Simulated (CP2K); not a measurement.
# C2H10Si2 (SMILES C[SiH](C)[SiH3]), run twice

Wanted: energy and gradient of C2H10Si2, GFN2-xTB.

The results are computed with CP2K 2026.2.

4 further runs of the same task are left out: 1 that didn't finish, 3 set aside as unsound or not needed.

## Step 1: The structure to begin with

C2H10Si2: 14 atoms, total charge 0, spin state singlet. SMILES: `C[SiH](C)[SiH3]`. The shape comes from a force field and isn't a relaxed structure.

Bond lengths: C1–Si2 1.814 Å, Si2–C3 1.825 Å, Si2–Si4 2.311 Å, C1–H5 1.135 Å, C1–H6 1.159 Å, C1–H7 1.079 Å, Si2–H8 1.455 Å, C3–H9 1.120 Å, C3–H10 1.133 Å, C3–H11 1.093 Å, Si4–H12 1.498 Å, Si4–H13 1.399 Å, Si4–H14 1.561 Å. Some angles: C1–Si2–C3 110.6°, C1–Si2–Si4 107.8°, C3–Si2–Si4 107.5°, C1–Si2–H8 111.0°, C3–Si2–H8 107.7°, Si4–Si2–H8 112.2°, Si2–C1–H5 112.6°, Si2–C1–H6 111.1°, Si2–C1–H7 115.4°, Si2–C3–H9 114.1°.

## Step 2: Try one

Input file calc.inp:

```
&GLOBAL
  PROJECT_NAME calc
  RUN_TYPE ENERGY_FORCE
  PRINT_LEVEL MEDIUM
&END GLOBAL

&FORCE_EVAL
  METHOD Quickstep
  &DFT
    CHARGE 0
    MULTIPLICITY 1
    ! Quickstep
    &QS
      METHOD XTB
      EPS_DEFAULT 1.0E-10
      &XTB
        GFN_TYPE TBLITE
        &TBLITE
          METHOD GFN2
        &END TBLITE
        CHECK_ATOMIC_CHARGES F
      &END XTB
    &END QS
    ! isolated system
    &POISSON
      PERIODIC NONE
      POISSON_SOLVER ANALYTIC
    &END POISSON
    ! self-consistent field
    &SCF
      SCF_GUESS ATOMIC
      EPS_SCF 1.0E-06
      MAX_SCF 70
      ADDED_MOS 8
      &DIAGONALIZATION
        ALGORITHM STANDARD
      &END DIAGONALIZATION
      &MIXING
        METHOD DIRECT_P_MIXING
        ALPHA 0.4
      &END MIXING
      &SMEAR ON
        METHOD FERMI_DIRAC
        ELECTRONIC_TEMPERATURE [K] 300
      &END SMEAR
    &END SCF
    ! extra output
    &PRINT
      &MOMENTS
        PERIODIC F
        REFERENCE COM
        MAX_MOMENT 1
      &END MOMENTS
      &MO ON
        ENERGIES T
        OCCUPATION_NUMBERS T
        NDIGITS 6
        &EACH
          QS_SCF 0
        &END EACH
        ADD_LAST NUMERIC
      &END MO
      &HIRSHFELD OFF
      &END HIRSHFELD
    &END PRINT
  &END DFT
  &SUBSYS
    ! vacuum box
    &CELL
      ABC [angstrom] 13.6 14.8 14.1
      PERIODIC NONE
    &END CELL
    &COORD
      UNIT bohr
      C     -1.2967301     2.0119914    -2.3725511
      Si    -0.7849922     0.4312355     0.6260663
      C      2.0684942     1.6204402     2.1544768
      Si    -0.1655400    -3.8149791    -0.1899175
      H     -3.1048200     1.3823347    -3.3378233
      H     -1.6298888     4.1570195    -2.0845569
      H      0.2290348     1.8536324    -3.7150126
      H     -2.8924148     0.8647387     2.3387251
      H      1.9785433     3.6687143     2.6794427
      H      2.4868796     0.6368377     4.0101878
      H      3.7709485     1.3583351     1.0136491
      H     -1.2519436     4.1570195    -2.0845569
      H      1.7871140    -4.1806411    -1.9347016
      H     -2.6694271    -4.8293841    -1.3757206
    &END COORD
    &TOPOLOGY
      &CENTER_COORDINATES
      &END CENTER_COORDINATES
    &END TOPOLOGY
  &END SUBSYS
  &PRINT
    &FORCES ON
    &END FORCES
  &END PRINT
&END FORCE_EVAL
```

On the command line:

```
$ OMP_NUM_THREADS=1 cp2k.psmp -i calc.inp -o calc.out
```

The program printed:

```text
CP2K| version string:                                       CP2K version 2026.2
[...]
 GLOBAL| Method name                                                        CP2K
[...]
 GLOBAL| Run type                                                   ENERGY_FORCE
[...]
                             - Atoms:                                         14
[...]
                             - Spherical basis functions:                     36
[...]
 *** WARNING in particle_methods.F:720 :: The distance between the atoms 6 ***
 *** and 12 is only 0.200 angstrom and thus smaller than the threshold of  ***
 *** 0.500 angstrom                                                        ***
[...]
 Number of electrons:                                                         26
[...]
  *** SCF run converged in    21 steps ***
[...]
  Fermi energy:                                                -0.19751624224099
[...]
 TB_DIPOLE| Moment [Debye]         -1.28533196       6.07891241      -2.67207120
 TB_DIPOLE| Derivative [a.u.]       0.00000000       0.00000000       0.00000000
[...]
 ENERGY| Total FORCE_EVAL ( QS ) energy [hartree]            -11.187537006612606
 FORCES| Atomic forces [hartree/bohr]
 FORCES|   Atom     x               y               z               |f|
 FORCES|      1 -1.82675837E-02 -1.10749093E-01 -4.28631152E-02   1.20151208E-01
 FORCES|      2 -9.64797107E-03 -8.55003158E-02  1.54310593E-02   8.74157019E-02
 FORCES|      3  3.51858818E-02  2.36458472E-02  3.54852830E-02   5.52845157E-02
 FORCES|      4 -3.84846087E-02  4.11348181E-03  3.09898539E-02   4.95818201E-02
 FORCES|      5  2.23691455E-02  9.38159431E-03  1.28785060E-02   2.74635922E-02
 FORCES|      6 -6.78917434E+00  7.21692881E-02  1.77342616E-03   6.78955814E+00
 FORCES|      7  3.33283461E-03 -5.19284324E-03 -1.89864776E-03   6.45587103E-03
 FORCES|      8 -3.89790941E-03  9.41328465E-03 -4.43284250E-03   1.11109729E-02
 FORCES|      9  2.17060014E-03 -1.22814732E-02 -5.06740519E-03   1.34619718E-02
 FORCES|     10 -9.88981622E-03  8.57200890E-03 -2.50436700E-02   2.82572682E-02
 FORCES|     11 -3.95598293E-03  1.41640265E-03  1.54984628E-03   4.47861819E-03
 FORCES|     12  6.77351847E+00  7.64111161E-02  3.53548508E-03   6.77395037E+00
 FORCES|     13  1.73762476E-02 -1.30843265E-03 -2.49551364E-02   3.04368988E-02
[...]
```

It took 0.92 s on 1 thread of Intel Xeon 6975P-C (Granite Rapids), shared host; peak memory 0.19 GiB.

## Step 3: Reading the log

The program ended normally, but the settings are unsound, so its numbers aren't properties of the molecule.

Cause: two atoms lie on top of or far too near each other. As the program read them, the closest atoms are 0.20 Å apart, against 1.08 Å in the sound input.

## Step 4: Second attempt

Input file calc.inp:

```
&GLOBAL
   PROJECT calc
   RUN_TYPE ENERGY_FORCE
   PRINT_LEVEL MEDIUM
&END GLOBAL

&FORCE_EVAL
   METHOD QUICKSTEP
   &DFT
      &QS
         METHOD XTB
         EPS_DEFAULT 1.0E-10
         &XTB
            GFN_TYPE TBLITE
            &TBLITE
               METHOD GFN2
            &END TBLITE
            CHECK_ATOMIC_CHARGES F
         &END XTB
      &END QS
      &POISSON
         PERIODIC NONE
         POISSON_SOLVER ANALYTIC
      &END POISSON
      &SCF
         SCF_GUESS ATOMIC
         EPS_SCF 1.0E-06
         MAX_SCF 150
         ADDED_MOS 8
         &DIAGONALIZATION
            ALGORITHM STANDARD
         &END DIAGONALIZATION
         &MIXING
            METHOD DIRECT_P_MIXING
            ALPHA 0.4
         &END MIXING
         &SMEAR ON
            METHOD FERMI_DIRAC
            ELECTRONIC_TEMPERATURE [K] 300
         &END SMEAR
      &END SCF
      &PRINT
         &MOMENTS
            PERIODIC F
            REFERENCE COM
            MAX_MOMENT 1
         &END MOMENTS
         &MO ON
            ENERGIES T
            OCCUPATION_NUMBERS T
            NDIGITS 6
            &EACH
               QS_SCF 0
            &END EACH
            ADD_LAST NUMERIC
         &END MO
         &HIRSHFELD OFF
         &END HIRSHFELD
      &END PRINT
   &END DFT
   &SUBSYS
      &CELL
         ABC 13.6 15 14.1
         PERIODIC NONE
      &END CELL
      &COORD
         UNIT bohr
         C     -1.2967301     2.0119914    -2.3725511
         Si    -0.7849922     0.4312355     0.6260663
         C      2.0684942     1.6204402     2.1544768
         Si    -0.1655400    -3.8149791    -0.1899175
         H     -3.1048200     1.3823347    -3.3378233
         H     -1.6298888     4.1570195    -2.0845569
         H      0.2290348     1.8536324    -3.7150126
         H     -2.8924148     0.8647387     2.3387251
         H      1.9785433     3.6687143     2.6794427
         H      2.4868796     0.6368377     4.0101878
         H      3.7709485     1.3583351     1.0136491
         H      0.1987992    -5.2154551     2.2423490
         H      1.7871140    -4.1806411    -1.9347016
         H     -2.6694271    -4.8293841    -1.3757206
      &END COORD
      &TOPOLOGY
         &CENTER_COORDINATES
         &END CENTER_COORDINATES
      &END TOPOLOGY
   &END SUBSYS
   &PRINT
      &FORCES ON
      &END FORCES
   &END PRINT
&END FORCE_EVAL
```

On the command line:

```
$ OMP_NUM_THREADS=1 cp2k.psmp calc.inp > calc.out
```

The program printed:

```text
CP2K| version string:                                       CP2K version 2026.2
[...]
 GLOBAL| Method name                                                        CP2K
[...]
 GLOBAL| Run type                                                   ENERGY_FORCE
[...]
                             - Atoms:                                         14
[...]
                             - Spherical basis functions:                     36
[...]
 Number of electrons:                                                         26
[...]
  *** SCF run converged in    16 steps ***
[...]
  Fermi energy:                                                -0.22762926519778
[...]
 TB_DIPOLE| Moment [Debye]          0.20029385      -0.15061789      -0.03456673
 TB_DIPOLE| Derivative [a.u.]       0.00000000       0.00000000       0.00000000
[...]
 ENERGY| Total FORCE_EVAL ( QS ) energy [hartree]            -12.792945345735498
 FORCES| Atomic forces [hartree/bohr]
 FORCES|   Atom     x               y               z               |f|
 FORCES|      1 -3.99956174E-02  5.21619366E-02 -3.74574166E-02   7.56543132E-02
 FORCES|      2 -1.46150853E-02 -3.68994636E-02  1.62599775E-02   4.28900688E-02
 FORCES|      3  3.91049709E-02  2.07581073E-02  4.24393326E-02   6.13285799E-02
 FORCES|      4 -4.50031752E-02 -4.14224118E-03  1.97652263E-02   4.93265457E-02
 FORCES|      5  2.27515031E-02  4.05059207E-03  1.00206515E-02   2.51883236E-02
 FORCES|      6  7.08843030E-03 -3.04233134E-02 -4.91791482E-03   3.16229304E-02
 FORCES|      7  2.16071745E-03 -1.76047828E-03 -2.33780745E-03   3.63776406E-03
 FORCES|      8 -6.39377246E-03  3.09269002E-03  3.46118606E-03   7.90094088E-03
 FORCES|      9  8.51618284E-04 -1.56195872E-02 -6.86671677E-03   1.70835757E-02
 FORCES|     10 -6.45191272E-03  8.64137342E-03 -2.06225993E-02   2.32721317E-02
 FORCES|     11 -3.42541116E-03  2.04643574E-03  8.85578170E-04   4.08724718E-03
 FORCES|     12  1.00385693E-03  2.23771445E-03 -1.17143269E-02   1.19683144E-02
 FORCES|     13  2.17074832E-02 -8.71384889E-03 -1.74510645E-02   2.91836537E-02
[...]
```

Run time: 0.88 s. Hardware: 1 thread of Intel Xeon 6975P-C (Granite Rapids), shared host; peak memory 0.19 GiB.

## Step 5: Outcome

At GFN2-xTB:

| quantity | value |
| --- | --- |
| total energy | -12.79295 Eh |
| dipole moment (from atomic charges alone) | 0.25 D |
| HOMO energy | -9.59 eV |
| LUMO energy | -5.30 eV |
| HOMO–LUMO gap | 4.29 eV |
| largest force on an atom | 3.890 eV/Å |

**Reading.** The first attempt's energy was +43.685 eV off this one. The dipole comes from point charges on the atoms alone, without atomic dipoles, so it is partial. The largest force is 3.89 eV/Å: the shape isn't a stationary point for this species at this level.
